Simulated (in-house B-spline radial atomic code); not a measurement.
**Ce⁷⁺: density, ELF and screening along the radius**

Aim: the shell structure of Ce⁷⁺ in the radial density, the electron localisation function and the screened nuclear charge, under several settings.

Method: several methods, spin-polarised, as named in each step; spherical all-electron atom at the radial basis limit. Code: in-house B-spline radial atomic code version 1.

### 1 The system

| Property | Result |
| --- | --- |
| element | cerium (Z = 58) |
| charge | +7 |
| electrons | 51 |
| configuration | [Kr] 4d10 5s2 5p3 |
| nucleus | point (non-relativistic runs) or finite (X2C runs) |

Outer shells as boxes (Hund's rule):

[Kr] 4d10 5s2 5p3
```
[Kr] core
4d [↑↓][↑↓][↑↓][↑↓][↑↓]
5s [↑↓]
5p [↑ ][↑ ][↑ ]
```

Where spins are not typed, each open shell is filled with up spins first.

### 2 LDA (VWN5), non-rel.

Settings of the run:

```ini
Z = 58
electrons = 51.0
configuration = [Kr] 4d10 5s2 5p3
hamiltonian = nr
method = lda,vwn
spin_polarised = True
```

Command:

```
python run_scf.py task.json out
```

task.json lists these runs, among others, and the program works through them in turn.

The program writes no log. Results of the run, from its result record (rounded, main fields):

```text
status: converged
scf [iteration, energy, orbital gradient]:
  - [1, -8515.50392971, 1.32]
  - [2, -8539.91560455, 0.833]
  - [3, -8550.99364468, 0.21]
  - [4, -8551.72099131, 0.0506]
  - [5, -8551.75031854, 0.027]
  - [6, -8551.76255058, 0.00252]
  - [7, -8551.76259294, 0.000109]
  - [8, -8551.76259299, 3.85e-06]
  - [9, -8551.76259299, 1.16e-07]
energy [hartree]: {"total": -8551.76259299, "kinetic": 8547.93078741, "nuclear": -20074.0044403, "coulomb": 3167.43475705, "xc": -193.123697184}
orbitals [hartree, bohr; first row names the columns]:
  - ["name", "occ", "eps", "<r>", "<r^2>", "<1/r>", "r_max", "density_at_nucleus", "spin_orbit_zeta"]
  - ["1s up", 1.0, -1409.6798, 0.026201, 0.00091783, 57.422, 0.017364, 60870.0, "-"]
  - ["1s down", 1.0, -1409.6696, 0.026201, 0.00091782, 57.422, 0.017363, 60870.0, "-"]
  - ["2s up", 1.0, -222.22019, 0.11219, 0.014769, 13.258, 0.095536, 6473.4, "-"]
  - ["2s down", 1.0, -222.21417, 0.11219, 0.014769, 13.258, 0.095537, 6473.4, "-"]
  - ["2p up", 3.0, -210.45932, 0.095312, 0.01103, 13.283, 0.074472, "-", 9.7153]
  - ["2p down", 3.0, -210.45068, 0.095313, 0.01103, 13.283, 0.074474, "-", 9.715]
  - ["3s up", 1.0, -50.590509, 0.29381, 0.098399, 4.9158, 0.26919, 1319.4, "-"]
  - ["3s down", 1.0, -50.581234, 0.29379, 0.098387, 4.916, 0.26919, 1319.4, "-"]
  - ["3p up", 3.0, -45.493722, 0.28358, 0.093012, 4.8515, 0.25588, "-", 1.8892]
  - ["3p down", 3.0, -45.483681, 0.28356, 0.093001, 4.8516, 0.25589, "-", 1.8892]
  - ["3d up", 5.0, -35.966293, 0.25431, 0.076101, 4.7359, 0.20607, "-", 0.27328]
  - ["3d down", 5.0, -35.956932, 0.2543, 0.076089, 4.7361, 0.20607, "-", 0.27331]
  - ["4s up", 1.0, -12.876849, 0.66452, 0.49755, 2.0948, 0.61989, 309.69, "-"]
  - ["4s down", 1.0, -12.857319, 0.66401, 0.49661, 2.0958, 0.61997, 309.87, "-"]
  - ["4p up", 3.0, -10.966937, 0.68313, 0.52968, 2.0053, 0.62932, "-", 0.41489]
  - ["4p down", 3.0, -10.945739, 0.68226, 0.52807, 2.0071, 0.62937, "-", 0.4155]
  - ["4d up", 5.0, -7.6033005, 0.7297, 0.61501, 1.8091, 0.64642, "-", 0.049949]
  - ["4d down", 5.0, -7.5770722, 0.7273, 0.61039, 1.8138, 0.64625, "-", 0.050199]
  - ["5s up", 1.0, -4.3537727, 1.4451, 2.3233, 0.91917, 1.3655, 68.822, "-"]
  - ["5s down", 1.0, -4.2393889, 1.4438, 2.3226, 0.92229, 1.3591, 69.6, "-"]
  - ["5p up", 3.0, -3.7413317, 1.5463, 2.6666, 0.85391, 1.4538, "-", 0.086685]
sum_r [bohr^k]: {"-1": 346.1035, "1": 25.91831, "2": 24.55346}
density_at_nucleus [bohr^-3]: 138083.2
spin_density_at_nucleus [bohr^-3]: -1.337456
mass_velocity [hartree]: -933.9108
darwin [hartree]: 669.9146
radius_at_0.001 [bohr]: 2.951
radius_enclosing_fraction [bohr]: {"0.5": 0.3419, "0.9": 1.145, "0.99": 2.126}
slater [hartree]:
  F0(5s up,5s up): 0.62084
  F0(5s up,5s down): 0.62113
  F0(5s up,5p up): 0.59917
  G1(5s up,5p up): 0.4155
  F0(5s down,5s down): 0.62142
  F0(5s down,5p up): 0.59938
  F0(5p up,5p up): 0.58025
  F2(5p up,5p up): 0.31711
```

Wall time 0.43 s (1 thread, shared host).

radius_at_0.001 is where the density falls to 0.001 electrons per bohr³.

The record's radial tables, every 2nd point:

| r (bohr) | 4πr²n (1/bohr) | ELF | screened charge r·V (e) | reduced gradient s | 4πr²(n↑−n↓) |
| --- | --- | --- | --- | --- | --- |
| 0.00406 | 17.87 | 0.9989 | 56.61 | 0.4231 | -0.00003 |
| 0.00613 | 32.07 | 0.9978 | 55.93 | 0.4565 | 0.0003493 |
| 0.00925 | 51.05 | 0.9942 | 54.94 | 0.5096 | 0.002347 |
| 0.0139 | 68.23 | 0.9762 | 53.56 | 0.5903 | 0.01031 |
| 0.0210 | 73.09 | 0.8448 | 51.66 | 0.6888 | 0.03642 |
| 0.0317 | 66.16 | 0.4120 | 49.10 | 0.6433 | 0.09827 |
| 0.0479 | 73.23 | 0.3973 | 45.69 | 0.3222 | 0.1754 |
| 0.0722 | 96.22 | 0.7178 | 41.32 | 0.3280 | 0.1352 |
| 0.109 | 86.35 | 0.5526 | 36.11 | 0.4858 | -0.01044 |
| 0.164 | 76.00 | 0.4005 | 30.27 | 0.2586 | 0.2362 |
| 0.248 | 80.70 | 0.7509 | 24.05 | 0.3864 | 0.2595 |
| 0.374 | 36.50 | 0.2653 | 18.57 | 0.6440 | 0.1294 |
| 0.564 | 35.34 | 0.6680 | 13.50 | 0.2137 | 0.7992 |
| 0.851 | 21.43 | 0.6041 | 9.759 | 0.6857 | 0.02705 |
| 1.28 | 7.258 | 0.3406 | 7.892 | 0.6657 | 2.531 |
| 1.94 | 2.485 | 0.8117 | 7.112 | 1.443 | 1.597 |
| 2.92 | 0.1227 | 0.1598 | 7.002 | 6.644 | 0.09177 |
| 4.41 | 0.0003039 | 0.00010 | 7.000 | 71.61 | 0.0002567 |

### 3 PBE, non-rel.

Settings of the run:

```ini
Z = 58
electrons = 51.0
configuration = [Kr] 4d10 5s2 5p3
hamiltonian = nr
method = pbe,pbe
spin_polarised = True
```

From the record:

```text
status: converged
iterations: 9
energy [hartree]: {"total": -8557.69794536, "kinetic": 8555.10264965, "nuclear": -20081.6757312, "coulomb": 3168.00109623, "xc": -199.12596003}
orbitals [hartree, bohr; first row names the columns]:
  - ["name", "occ", "eps", "<r>"]
  - ["1s up", 1.0, -1411.0293, 0.026182]
  - ["1s down", 1.0, -1411.02, 0.026182]
  - ["2s up", 1.0, -222.37823, 0.11212]
  - ["2s down", 1.0, -222.3736, 0.11212]
  - ["2p up", 3.0, -210.51659, 0.095284]
  - ["2p down", 3.0, -210.50846, 0.095285]
  - ["3s up", 1.0, -50.627498, 0.2934]
  - ["3s down", 1.0, -50.619634, 0.29338]
  - ["3p up", 3.0, -45.501923, 0.28329]
  - ["3p down", 3.0, -45.492781, 0.28328]
  - ["3d up", 5.0, -35.955522, 0.25417]
  - ["3d down", 5.0, -35.94682, 0.25415]
  - ["4s up", 1.0, -12.898847, 0.66384]
  - ["4s down", 1.0, -12.880635, 0.66349]
  - ["4p up", 3.0, -10.976314, 0.68263]
  - ["4p down", 3.0, -10.956713, 0.68189]
  - ["4d up", 5.0, -7.5982235, 0.72946]
  - ["4d down", 5.0, -7.5736756, 0.72693]
  - ["5s up", 1.0, -4.3501822, 1.4474]
  - ["5s down", 1.0, -4.2144826, 1.4452]
  - ["5p up", 3.0, -3.7381226, 1.5486]
sum_r [bohr^k]: {"-1": 346.2358, "1": 25.91749, "2": 24.56084}
```

Wall time 0.19 s (1 thread, shared host).

The record's radial tables, every 4th point:

| r (bohr) | 4πr²n (1/bohr) | ELF | screened charge r·V (e) | reduced gradient s | 4πr²(n↑−n↓) |
| --- | --- | --- | --- | --- | --- |
| 0.00406 | 17.90 | 0.9989 | 56.61 | 0.4231 | -0.00004 |
| 0.00925 | 51.12 | 0.9943 | 54.94 | 0.5097 | 0.002282 |
| 0.0211 | 73.07 | 0.8412 | 51.63 | 0.6902 | 0.03634 |
| 0.0479 | 73.23 | 0.3973 | 45.68 | 0.3216 | 0.1730 |
| 0.109 | 86.32 | 0.5523 | 36.11 | 0.4866 | -0.009653 |
| 0.248 | 80.82 | 0.7516 | 24.04 | 0.3863 | 0.2557 |
| 0.565 | 35.44 | 0.6719 | 13.48 | 0.2120 | 0.7943 |
| 1.29 | 7.135 | 0.3497 | 7.870 | 0.6566 | 2.571 |
| 2.93 | 0.1204 | 0.1560 | 7.002 | 6.648 | 0.09012 |

### 4 Hartree-Fock, non-rel.

Settings of the run:

```ini
Z = 58
electrons = 51.0
configuration = [Kr] 4d10 5s2 5p3
hamiltonian = nr
method = hf
spin_polarised = True
```

From the record:

```text
status: converged
iterations: 10
energy [hartree]: {"total": -8555.6704105, "kinetic": 8555.67035436, "nuclear": -20081.0275015, "coulomb": 3166.81349693, "exact_exchange": -197.126760342}
orbitals [hartree, bohr; first row names the columns]:
  - ["name", "occ", "eps", "<r>"]
  - ["1s up", 1.0, -1426.6183, 0.02618]
  - ["1s down", 1.0, -1426.5988, 0.02618]
  - ["2s up", 1.0, -228.77497, 0.112]
  - ["2s down", 1.0, -228.76415, 0.11199]
  - ["2p up", 3.0, -216.14029, 0.095342]
  - ["2p down", 3.0, -216.12054, 0.095347]
  - ["3s up", 1.0, -53.620268, 0.29199]
  - ["3s down", 1.0, -53.599651, 0.29196]
  - ["3p up", 3.0, -48.09348, 0.28226]
  - ["3p down", 3.0, -48.063691, 0.28234]
  - ["3d up", 5.0, -37.918661, 0.25339]
  - ["3d down", 5.0, -37.904206, 0.25337]
  - ["4s up", 1.0, -14.248747, 0.66122]
  - ["4s down", 1.0, -14.198423, 0.66155]
  - ["4p up", 3.0, -12.07884, 0.6808]
  - ["4p down", 3.0, -12.018066, 0.68215]
  - ["4d up", 5.0, -8.1997337, 0.73085]
  - ["4d down", 5.0, -8.1633655, 0.72737]
  - ["5s up", 1.0, -4.7704382, 1.4598]
  - ["5s down", 1.0, -4.3530678, 1.4646]
  - ["5p up", 3.0, -3.9874183, 1.5606]
sum_r [bohr^k]: {"-1": 346.2246, "1": 25.96904, "2": 24.72913}
```

Run time: 0.27 s. Hardware: 1 thread, shared host.

Fields along the radius, from the same record (one point in 4):

| r (bohr) | 4πr²n (1/bohr) | ELF | screened charge r·V (e) | reduced gradient s | 4πr²(n↑−n↓) |
| --- | --- | --- | --- | --- | --- |
| 0.00407 | 17.97 | 0.9989 | 56.61 | 0.4230 | 0.0002130 |
| 0.00927 | 51.24 | 0.9943 | 54.93 | 0.5098 | 0.002936 |
| 0.0211 | 73.09 | 0.8417 | 51.63 | 0.6906 | 0.03639 |
| 0.0481 | 73.42 | 0.3999 | 45.65 | 0.3187 | 0.1723 |
| 0.110 | 85.70 | 0.5422 | 35.99 | 0.4883 | -0.01325 |
| 0.249 | 80.76 | 0.7545 | 23.99 | 0.3898 | 0.2484 |
| 0.568 | 35.49 | 0.6819 | 13.43 | 0.2128 | 0.7758 |
| 1.29 | 7.044 | 0.3372 | 7.887 | 0.6581 | 2.558 |
| 2.95 | 0.1183 | 0.1564 | 7.002 | 6.735 | 0.08637 |

### 5 r2SCAN0, non-rel.

Settings: those of step 4 with these lines changed.

```diff
@@ -4,3 +4,3 @@
 hamiltonian = nr
-method = hf
+method = r2scan0
 spin_polarised = True
```

From the record:

```text
status: converged
iterations: 8
energy [hartree]: {"total": -8558.33060417, "kinetic": 8555.75330203, "nuclear": -20081.617742, "coulomb": 3167.30929376, "exact_exchange": -49.2765011805, "xc": -150.498956791}
orbitals [hartree, bohr; first row names the columns]:
  - ["name", "occ", "eps", "<r>"]
  - ["1s up", 1.0, -1416.5919, 0.026185]
  - ["1s down", 1.0, -1416.5761, 0.026185]
  - ["2s up", 1.0, -224.75694, 0.11207]
  - ["2s down", 1.0, -224.75241, 0.11207]
  - ["2p up", 3.0, -212.55425, 0.095317]
  - ["2p down", 3.0, -212.54168, 0.09532]
  - ["3s up", 1.0, -51.725692, 0.29262]
  - ["3s down", 1.0, -51.715729, 0.2926]
  - ["3p up", 3.0, -46.432486, 0.28278]
  - ["3p down", 3.0, -46.417472, 0.2828]
  - ["3d up", 5.0, -36.626964, 0.25396]
  - ["3d down", 5.0, -36.615248, 0.25394]
  - ["4s up", 1.0, -13.397304, 0.66275]
  - ["4s down", 1.0, -13.370206, 0.66312]
  - ["4p up", 3.0, -11.373437, 0.68201]
  - ["4p down", 3.0, -11.34279, 0.68232]
  - ["4d up", 5.0, -7.807936, 0.73019]
  - ["4d down", 5.0, -7.7792475, 0.72754]
  - ["5s up", 1.0, -4.4976859, 1.4536]
  - ["5s down", 1.0, -4.25497, 1.4524]
  - ["5p up", 3.0, -3.8268004, 1.5514]
sum_r [bohr^k]: {"-1": 346.2348, "1": 25.93758, "2": 24.61404}
```

It took 0.38 s on 1 thread, shared host.

Meta-GGA runs start from a PBE run whose iterations are not counted.

Fields along the radius, from the same record (one point in 4):

| r (bohr) | 4πr²n (1/bohr) | ELF | screened charge r·V (e) | reduced gradient s | 4πr²(n↑−n↓) |
| --- | --- | --- | --- | --- | --- |
| 0.00407 | 17.97 | 0.9989 | 56.61 | 0.4231 | 0.0001077 |
| 0.00926 | 51.19 | 0.9943 | 54.93 | 0.5097 | 0.002695 |
| 0.0211 | 73.09 | 0.8414 | 51.63 | 0.6903 | 0.03688 |
| 0.0480 | 73.32 | 0.3986 | 45.66 | 0.3201 | 0.1752 |
| 0.109 | 86.29 | 0.5526 | 36.11 | 0.4875 | -0.007551 |
| 0.248 | 80.96 | 0.7530 | 24.05 | 0.3863 | 0.2601 |
| 0.566 | 35.48 | 0.6768 | 13.46 | 0.2109 | 0.8135 |
| 1.29 | 7.101 | 0.3464 | 7.876 | 0.6558 | 2.566 |
| 2.93 | 0.1189 | 0.1568 | 7.002 | 6.775 | 0.08786 |

### 6 The runs side by side

| run | total energy (hartree) | highest level (eV) | radius holding 50 / 90 / 99 % (bohr) | radius at n = 0.001 (bohr) | ELF minima on the full grid (bohr) |
| --- | --- | --- | --- | --- | --- |
| LDA (VWN5), non-rel. | -8551.7626 | -101.81 | 0.342 / 1.15 / 2.13 | 2.95 | 0.039, 0.13, 0.46, 1.1 |
| PBE, non-rel. | -8557.6979 | -101.72 | 0.342 / 1.15 / 2.13 | 2.96 | 0.039, 0.13, 0.37, 1.1 |
| Hartree-Fock, non-rel. | -8555.6704 | -108.50 | 0.341 / 1.15 / 2.14 | 2.97 | 0.039, 0.14, 0.38, 1.1 |
| r2SCAN0, non-rel. | -8558.3306 | -104.13 | 0.342 / 1.15 / 2.13 | 2.95 | 0.039, 0.13, 0.38, 1.1 |

**Reading.** In the first run ELF has 4 minima on the grid, which mark the borders between shells. On the record's full grid the screened charge (r times the electrostatic potential) falls from 57.9 near the nucleus to 7.00 at 5.4 bohr; far out it tends to the net charge, 7. The grid is coarse (about 23 % a step), so the places of minima are rough.

Members of this set that are not shown: 2 used exact exchange with fractional occupations of an open shell, which is unsound here.
